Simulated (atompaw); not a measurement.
# A PAW (atompaw) potential for Tm, from input to tests

Do these settings give a usable potential? It is generated, then checked for scattering, ghosts and hardness.

Method: atompaw 4.2.0.5, LDA (PW92), scalar-relativistic.

### Step 1. Starting point

Typed settings, in words:

```
element                 : thulium (Tm, Z = 69)
type                    : PAW
frozen core             : [Kr] 4d10
valence charge          : 23
reference configuration : 4f13 5s2 5p6 5d0 6s1 6p0 (charge +1)
partial waves           : 5s (bound): rc 1.50 bohr; 6s (bound): rc 1.65 bohr; 5p (bound): rc 2.50 bohr; 6p (bound, empty): rc 2.65 bohr; 5d (bound, empty): rc 2.65 bohr; 5d channel at 3 Ry: rc 2.65 bohr; 4f (bound): rc 1.25 bohr; 4f channel at 0.55 Ry: rc 1.25 bohr
local potential         : bessel scheme, radius 2.50 bohr
core correction         : smooth core density matched at 1.70 bohr
augmentation charge     : sinc compensation charge, radius 2.25 bohr; PAW radius 2.65 bohr; waves and projectors: custom rrkj gramschmidtortho
```

An earlier all-electron run gives the scale for the radii.

All-electron outer shells of the reference configuration (LDA (PW92), scalar-relativistic, ld1.x):

| shell | level (eV) | outermost node (bohr) | outermost maximum (bohr) |
| --- | --- | --- | --- |
| 4p | -332.39 | 0.26 | 0.49 |
| 4d | -178.18 | 0.24 | 0.50 |
| 5s | -60.36 | 0.59 | 1.10 |
| 5p | -33.85 | 0.64 | 1.26 |
| 4f | -10.06 | – | 0.49 |
| 6s | -9.44 | 1.48 | 3.09 |
| 5d | -6.84 | 0.72 | 1.97 |
| 6p | -5.65 | 1.81 | 4.02 |

### Step 2. The generation run

Contents of Tm.input:

```
Tm 69
LDA-PW scalarrelativistic loggrid 2001 logderivrange -6 5 276
6 6 5 4 0 0
6 0 1
6 1 0
5 2 0
4 3 13
0 0 0
c
c
c
c
v
v
c
c
c
v
v
c
c
v
v
3
2.65 2.25 2.50 1.70
n
n
y
3
n
y
0.55
n
custom rrkj gramschmidtortho sinc
bessel
1.50
1.65
2.50
2.65
2.65
2.65
1.25
1.25
PWSCFOUT
UPFDX 0.0125d0 UPFXMIN -7.d0 UPFZMESH 69.d0
END
```

Launch:

```
$ atompaw < Tm.input > Tm.log
```

Output in the file Tm (summary file):

```text
 Completed calculations for Tm (AE)

 Exchange-correlation type: LDA, Perdew-Wang correlation

 Radial integration grid is logarithmic 
 r0 =   9.8597753E-05 h =   6.8032450E-03   n =      2001 rmax =   8.0000000E+01

 Scalar relativistic calculation

 AEatom converged in  56 iterations
   nz     =  69.00
   delta  =       6.644207785999E-16

 All Electron Orbital energies:         
  n  l      occupancy      energy
  1  0      2.0000000E+00 -4.3544918E+03
  2  0      2.0000000E+00 -7.3516267E+02
  3  0      2.0000000E+00 -1.6556420E+02
  4  0      2.0000000E+00 -3.2966110E+01
  5  0      2.0000000E+00 -4.4367643E+00
  6  0      1.0000000E+00 -6.9397165E-01
  2  1      6.0000000E+00 -6.4940218E+02
  3  1      6.0000000E+00 -1.3959890E+02
  4  1      6.0000000E+00 -2.4430267E+01
  5  1      6.0000000E+00 -2.4882298E+00
  6  1      0.0000000E+00 -4.1489589E-01
  3  2      1.0000000E+01 -1.0748764E+02
  4  2      1.0000000E+01 -1.3096327E+01
  5  2      0.0000000E+00 -5.0305572E-01
  4  3      1.3000000E+01 -7.3940634E-01

 Total energy
   Total                    :   -27117.56268931236264

 ---
 Completed calculations for Tm (SC)

 Exchange-correlation type: LDA, Perdew-Wang correlation

 Radial integration grid is logarithmic 
 r0 =   9.8597753E-05 h =   6.8032450E-03   n =      2001 rmax =   8.0000000E+01

 Scalar relativistic calculation

 SCatom converged in   4 iterations
   nz     =  69.00
   delta  =       3.637731184395E-16

 Valence Electron Orbital energies:         
  n  l      occupancy      energy
   5  0      2.0000000E+00 -4.4367643E+00
   6  0      1.0000000E+00 -6.9397165E-01
   5  1      6.0000000E+00 -2.4882298E+00
   6  1      0.0000000E+00 -4.1489589E-01
   5  2      0.0000000E+00 -5.0305572E-01
   4  3      1.3000000E+01 -7.3940634E-01

 Total energy
   Total                    :   -27117.56268931207524
   Valence                  :     -929.35518097222473

 PAW parameters: 
       lmax =            3
         rc =    2.6654379793597980     
        irc =         1501
   rc_shape =    2.2638885877367869     
    rc_vloc =    2.5071254268842398     
    rc_core =    1.7011989294882182     
   Vloc: truncated form - Vps(r)=A.sin(qr)/r for r<rc
   Projector type: RRKJ pseudization + Gram-Schmidt ortho.
   Sinc^2 compensation charge shape zeroed at   2.2639E+00

 Number of basis functions     8
 No.   n  nodes  l      Energy         Cp coeff         Occ
  1    5    4    0   -0.4436764E+01  0.1000000E+01  0.2000000E+01
  2    6    5    0   -0.6939716E+00  0.2616951E+00  0.1000000E+01
  3    5    3    1   -0.2488230E+01  0.1000000E+01  0.6000000E+01
  4    6    4    1   -0.4148959E+00  0.5579593E+00  0.0000000E+00
  5    5    2    2   -0.5030557E+00  0.1000000E+01  0.0000000E+00
  6  999    3    2    0.3000000E+01 -0.4670025E+01  0.0000000E+00
  7    4    0    3   -0.7394063E+00  0.1000000E+01  0.1300000E+02
  8  999    1    3    0.5500000E+00  0.2633812E+00  0.0000000E+00

 Eigenvalues of overlap operator (in the basis of projectors):
    1        2.36244617E-01
    2        2.93877134E-01
    3        2.01102936E+00
    4        3.37591677E+00
    5        3.96083680E+00
    6        6.90500686E+00
    7        4.20056423E+01
    8        6.14716181E+01

 Orbital leakage outside PAW augmentation regions
   orb  is_core?  %out_of_sphere
   1 0    T           0.00
   2 0    T           0.00
   3 0    T           0.00
   4 0    T           0.00
   5 0    F           0.48
   6 0    F          77.01
   2 1    T           0.00
   3 1    T           0.00
   4 1    T           0.00
   5 1    F           3.02
   6 1    F          92.37
   3 2    T          -0.00
   4 2    T           0.00
   5 2    F          45.53
   4 3    F           0.98

 Summary of PAW energies
   Total valence energy     :   -929.35593257336689
   Smooth energy            :    120.78702131999822
   One center               :  -1050.14295389336507
   Smooth kinetic           :    105.46994026325790
   Vloc energy              :     28.63710827285541
   Smooth exch-corr         :    -18.10963691400983
   One-center xc            :   -534.96098897624540
```

It took 19 s on 1 thread of AMD EPYC 7R13, shared host.

All-electron and pseudo partial waves u(r) = r·R(r), from the program's wave files:

```
r (bohr)    5d AE   5d PS
   0.102   0.1432  0.0004
   0.204   0.0596  0.0030
   0.306  -0.1389  0.0099
   0.408  -0.2325  0.0227
   0.510  -0.2095  0.0427
   0.612  -0.1190  0.0705
   0.713  -0.0039  0.1058
   0.815   0.1137  0.1485
   0.917   0.2211  0.1971
   1.019   0.3136  0.2501
   1.121   0.3905  0.3053
   1.223   0.4526  0.3606
   1.325   0.5016  0.4138
   1.427   0.5394  0.4628
   1.529   0.5676  0.5061
   1.631   0.5879  0.5423
   1.733   0.6015  0.5707
   1.835   0.6096  0.5912
   1.937   0.6132  0.6039
   2.038   0.6130  0.6096
   2.140   0.6098  0.6097
   2.242   0.6041  0.6051
   2.344   0.5962  0.5972
   2.446   0.5867  0.5872
   2.548   0.5759  0.5760
   2.650   0.5639  0.5639
```

### Step 3. Logarithmic derivatives

Taken from the files of the generation run. The phase is arctan(r·u′/u) with u = r·R, unwrapped, with energies in Ry. A pole is an energy at which the radial function vanishes at the test radius. The pseudo phase is shifted by a multiple of π to meet the all-electron one at the reference energy. Levels narrower than the energy grid can be missing from the poles. The last column is the largest difference on the grid between −1 and +1 Ry.

| channel | radius (bohr) | reference (Ry) | poles AE | poles PS | window around the reference with phases within 0.05 rad (Ry) | largest difference near zero (rad) |
| --- | --- | --- | --- | --- | --- | --- |
| s | 2.67 | -0.69 | -4.37, 2.65 | -4.37, 2.61 | the whole range | 0.001 |
| p | 2.67 | -0.41 | -2.28, 4.28 | -2.28, 3.43 | below 0.7 | 0.087 |
| d | 2.67 | -0.50 | 0.52 | 0.53 | the whole range | 0.004 |
| f | 2.67 | -0.74 | -0.70, 3.79 | -0.70, 3.96 | the whole range | 0.001 |

Phases (rad) along the scan:

```
E (Ry)    p AE    p PS    f AE    f PS
 -6.00   1.396   1.394   1.422   1.422
 -5.52   1.385   1.383   1.416   1.416
 -5.04   1.371   1.370   1.410   1.410
 -4.56   1.354   1.352   1.402   1.402
 -4.08   1.329   1.327   1.393   1.393
 -3.60   1.287   1.284   1.383   1.383
 -3.12   1.183   1.180   1.371   1.371
 -2.64  -0.214  -0.219   1.355   1.355
 -2.16  -1.635  -1.636   1.336   1.336
 -1.68  -1.756  -1.757   1.308   1.308
 -1.20  -1.829  -1.830   1.260   1.260
 -0.72  -1.910  -1.910  -1.464  -1.464
 -0.24  -2.033  -2.033  -1.902  -1.902
  0.24  -2.276  -2.281  -2.015  -2.015
  0.72  -2.885  -2.936  -2.215  -2.215
  1.20  -3.819  -3.908  -2.730  -2.727
  1.68  -4.273  -4.339  -3.755  -3.742
  2.16  -4.461  -4.516  -4.304  -4.293
  2.64  -4.559  -4.613  -4.514  -4.502
  3.12  -4.621  -4.678  -4.621  -4.608
  3.60  -4.665  -4.730  -4.690  -4.675
  4.08  -4.700  -4.778  -4.744  -4.724
  4.56  -4.729  -4.830  -4.794  -4.766
```

### Step 4. Plane-wave convergence, by spherical Bessel functions

This step uses the generator's waves and projectors in a separate script. Basis: spherical Bessel functions vanishing at 20 bohr, q² up to the cutoff; potential fixed at the reference.

All-electron valence levels (Ry): 5s -4.4368, 6s -0.6940, 5p -2.4882, 6p -0.4149, 5d -0.5031, 4f -0.7394. The lowest levels of each channel (Ry) by cutoff; the last column sums, over occupied levels, occupation times the distance from the level at 400 Ry. A positive value at high cutoff is not a bound level.

```
cutoff (Ry)     s #1     s #2     p #1     p #2     d #1     f #1  Σ f·Δε (mRy)
          8  -4.2943  -0.6729  -2.4712  -0.3671  -0.4675  -0.0707        9102.0
         18  -4.4334  -0.6935  -2.4879  -0.4132  -0.5029  -0.0710        8698.8
         30  -4.4365  -0.6939  -2.4882  -0.4148  -0.5030  -0.0718        8679.4
         50  -4.4366  -0.6940  -2.4882  -0.4149  -0.5031  -0.4474        3797.2
         70  -4.4367  -0.6940  -2.4882  -0.4149  -0.5031  -0.7117         360.9
        110  -4.4367  -0.6940  -2.4882  -0.4149  -0.5031  -0.7380          18.0
        140  -4.4367  -0.6940  -2.4882  -0.4149  -0.5031  -0.7392           3.1
        160  -4.4367  -0.6940  -2.4882  -0.4149  -0.5031  -0.7392           2.5
        200  -4.4367  -0.6940  -2.4882  -0.4149  -0.5031  -0.7394           0.8
        260  -4.4367  -0.6940  -2.4882  -0.4149  -0.5031  -0.7394           0.4
        400  -4.4367  -0.6940  -2.4882  -0.4149  -0.5031  -0.7394           0.0
```

The sum stays within 10 mRy from 140 Ry and within 1 mRy from 200 Ry. The sum leaves out empty levels, which can need more. Ghost test: no level below the all-electron spectrum of its channel (s, p, d, f tested).

### Step 5. Results

| quantity | value |
| --- | --- |
| cutoffs for 10 and 1 mRy, occupied levels | 140 Ry and 200 Ry |
| bound ghosts | none found |
| largest phase difference near zero energy, channels read | 0.087 rad |
| lowest eigenvalue of the overlap (Bessel basis) | 0.094 (p) |
| share of valence orbitals outside the PAW sphere | 5s 0 %, 6s 77 %, 5p 3 %, 6p 92 %, 5d 46 %, 4f 1 % |
| UPF file | written |

The potential is very hard: the looser tolerance needs 140 Ry. The slowest occupied level is 4f: taken alone it needs 120 Ry to come within 1 mRy, against 25 Ry for 5s. It is free of bound ghosts as far as tested. Near zero energy the largest phase difference among the channels read is 0.09 rad, in the p channel. These are tests on the free atom; a crystal test is still owed.
